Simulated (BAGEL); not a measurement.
# Br2 (bromine) at FCI/STO-3G (density fitting with cc-pvqz-jkfit)

What is the vertical ionisation energy of Br2 (bromine) at FCI/STO-3G (density fitting with cc-pvqz-jkfit)? 

Program for the calculation: BAGEL 1.2.2.

11 further runs of the same task are left out: 11 set aside as unsound or not needed.

## Step 1: The system as given

Br2 has 2 atoms, charge 0, and is taken as a singlet. SMILES: `BrBr`. The shape is that of a PBE0-D4/def2-TZVP optimisation.

Bond lengths: Br1–Br2 2.281 Å.

## Step 2: A single-point energy at FCI/STO-3G (density fitting with cc-pvqz-jkfit)

The input, calc.json:

```json
{ "bagel": [

{
  "title": "molecule",
  "basis": "sto-3g",
  "df_basis": "cc-pvqz-jkfit",
  "angstrom": true,
  "geometry": [
    { "atom": "Br", "xyz": [       0.972980,      -0.325390,       0.498520 ] },
    { "atom": "Br", "xyz": [      -0.972980,       0.325390,      -0.498520 ] }
  ]
},

{
  "title": "hf",
  "charge": 0
},

{
  "title": "fci",
  "nstate": 1,
  "charge": 0,
  "ncore": 18
}

]}
```

Run with:

```
$ BAGEL_NUM_THREADS=1 BAGEL calc.json > calc.out
```

The program printed:

```text
* using 1 threads per process

  ===============================================================
  ===============================================================

  *** Geometry ***

  { "atom" : "Br", "xyz" : [      1.838666,     -0.614898,      0.942066 ] },
  { "atom" : "Br", "xyz" : [     -1.838666,      0.614898,     -0.942066 ] },

  Number of auxiliary basis functions:      436

  Since a DF basis is specified, we compute 2- and 3-index integrals:
    o Being stored without compression. Storage requirement is 0.005 GB

  Number of basis functions:       36
  Number of electrons      :       70

    * METHOD: MOLECULE                             0.13

  *** RHF ***

  === Nuclear Repulsion ===
   284.1537568455

      * DIIS with orbital gradients will be used.

  === RHF iteration (sto-3g) ===
      0      -5089.31078271          0.00261929           0.04
      1      -5089.31545161          0.00045284           0.04
      2      -5089.31562478          0.00001580           0.04
      3      -5089.31562497          0.00000010           0.03
      4      -5089.31562497          0.00000000           0.04
    * SCF iteration converged.

    * Permanent dipole moment:
           (    0.000000,    -0.000000,     0.000000) a.u.

    * METHOD: HF                                   0.26

  ---------------------------
        FCI calculation
  ---------------------------

  Performs exactly the same way as Knowles & Handy 1984 CPL

  o alpha-beta strings
      length:            36
  o size of the space
      determinant space:  324
      spin-adapted space: 171

  o single displacement lists (alpha)
      length:           612
  o single displacement lists (beta)
      length:           612

     guess   0:   closed 11111111111111111.   open ..................

  === FCI iteration ===

      0  0     -5089.31562497     8.18e-03      0.00
      1  0     -5089.33820835     2.00e-03      0.00
      2  0     -5089.33966521     2.13e-04      0.00
      3  0     -5089.33968148     3.92e-05      0.00
      4  0     -5089.33968189     2.88e-06      0.00
      5  0     -5089.33968189     6.92e-07      0.00
      6  0     -5089.33968189     1.13e-07      0.00
      7  0     -5089.33968189     7.89e-09      0.00
      8  0     -5089.33968189     8.39e-10      0.00
      9  0 *   -5089.33968189     5.05e-11      0.00

     * ci vector, state   0, <S^2> = 0.0000
       22222222222222222.     0.9848545622
       222222222222.22222    -0.1581254097

    * METHOD: FCI                                  0.05

  ===============================================================
```

It took 0.56 s on 1 thread of Arm Neoverse V1, shared host; peak memory 0.14 GiB.

## Step 3: The doublet cation at the same level

The input, calc.json:

```json
{ "bagel" : [

{
  "title" : "molecule",
  "basis" : "sto-3g",
  "df_basis" : "cc-pvqz-jkfit",
  "angstrom" : "true",
  "geometry" : [
    { "atom" : "Br", "xyz" : [    0.972980,   -0.325390,    0.498520 ] },
    { "atom" : "Br", "xyz" : [   -0.972980,    0.325390,   -0.498520 ] }
  ]
},
{
  "title" : "hf",
  "charge" : 2
},
{
  "title" : "fci",
  "nstate" : 1,
  "charge" : 1,
  "ncore" : 18,
  "nspin" : 1
}

]}
```

Run with:

```
$ BAGEL_NUM_THREADS=1 BAGEL calc.json > calc.out
```

The program printed:

```text
* using 1 threads per process

  ===============================================================
  ===============================================================

  *** Geometry ***

  { "atom" : "Br", "xyz" : [      1.838666,     -0.614898,      0.942066 ] },
  { "atom" : "Br", "xyz" : [     -1.838666,      0.614898,     -0.942066 ] },

  Number of auxiliary basis functions:      436

  Since a DF basis is specified, we compute 2- and 3-index integrals:
    o Being stored without compression. Storage requirement is 0.005 GB

  Number of basis functions:       36
  Number of electrons      :       70

    * METHOD: MOLECULE                             0.13

  *** RHF ***

  === Nuclear Repulsion ===
   284.1537568455

      * DIIS with orbital gradients will be used.

  === RHF iteration (sto-3g) ===
      0      -5088.31857887          0.00413885           0.04
      1      -5088.33281919          0.00079686           0.03
      2      -5088.33340450          0.00001282           0.03
      3      -5088.33340459          0.00000046           0.03
      4      -5088.33340459          0.00000004           0.03
      5      -5088.33340459          0.00000000           0.03
    * SCF iteration converged.

    * Permanent dipole moment:
           (   -0.000000,     0.000000,    -0.000000) a.u.

    * METHOD: HF                                   0.27

  ---------------------------
        FCI calculation
  ---------------------------

  Performs exactly the same way as Knowles & Handy 1984 CPL

  o alpha-beta strings
      length:           171
  o size of the space
      determinant space:  2754
      spin-adapted space: 1938

  o single displacement lists (alpha)
      length:           612
  o single displacement lists (beta)
      length:          7344

     guess   0:   closed 1111111111111111..   open ................1.

  === FCI iteration ===

      0  0     -5089.00525147     4.04e-03      0.01
      1  0     -5089.05597544     1.09e-03      0.01
      2  0     -5089.05858613     1.85e-04      0.01
      3  0     -5089.05871651     6.21e-05      0.01
      4  0     -5089.05872848     1.40e-05      0.01
      5  0     -5089.05872892     2.25e-06      0.01
      6  0     -5089.05872893     3.66e-07      0.01
      7  0     -5089.05872893     7.38e-08      0.01
      8  0     -5089.05872893     9.72e-09      0.01
      9  0     -5089.05872893     1.63e-09      0.01
     10  0     -5089.05872893     4.56e-10      0.01
     11  0 *   -5089.05872893     6.65e-11      0.01

     * ci vector, state   0, <S^2> = 0.7500
       .     0.9655095534
           -0.1646251615
            0.1289453615
       222222222222.222a2     0.1206680342

    * METHOD: FCI                                  0.15

  ===============================================================
```

Run time: 0.69 s. Hardware: 1 thread of Arm Neoverse V1, shared host; peak memory 0.14 GiB.

## Step 4: Summary of results

At FCI/STO-3G (density fitting with cc-pvqz-jkfit), 18 core orbitals frozen:

| quantity | value |
| --- | --- |
| singlet Br2: total energy | -5089.33968 Eh |
| doublet cation: total energy | -5089.05873 Eh |
| vertical ionisation energy (to the doublet cation) | 7.645 eV |

In words: The vertical ionisation energy comes to 7.65 eV (176 kcal/mol). In a minimal basis such a difference can be off by several eV, whatever the method.
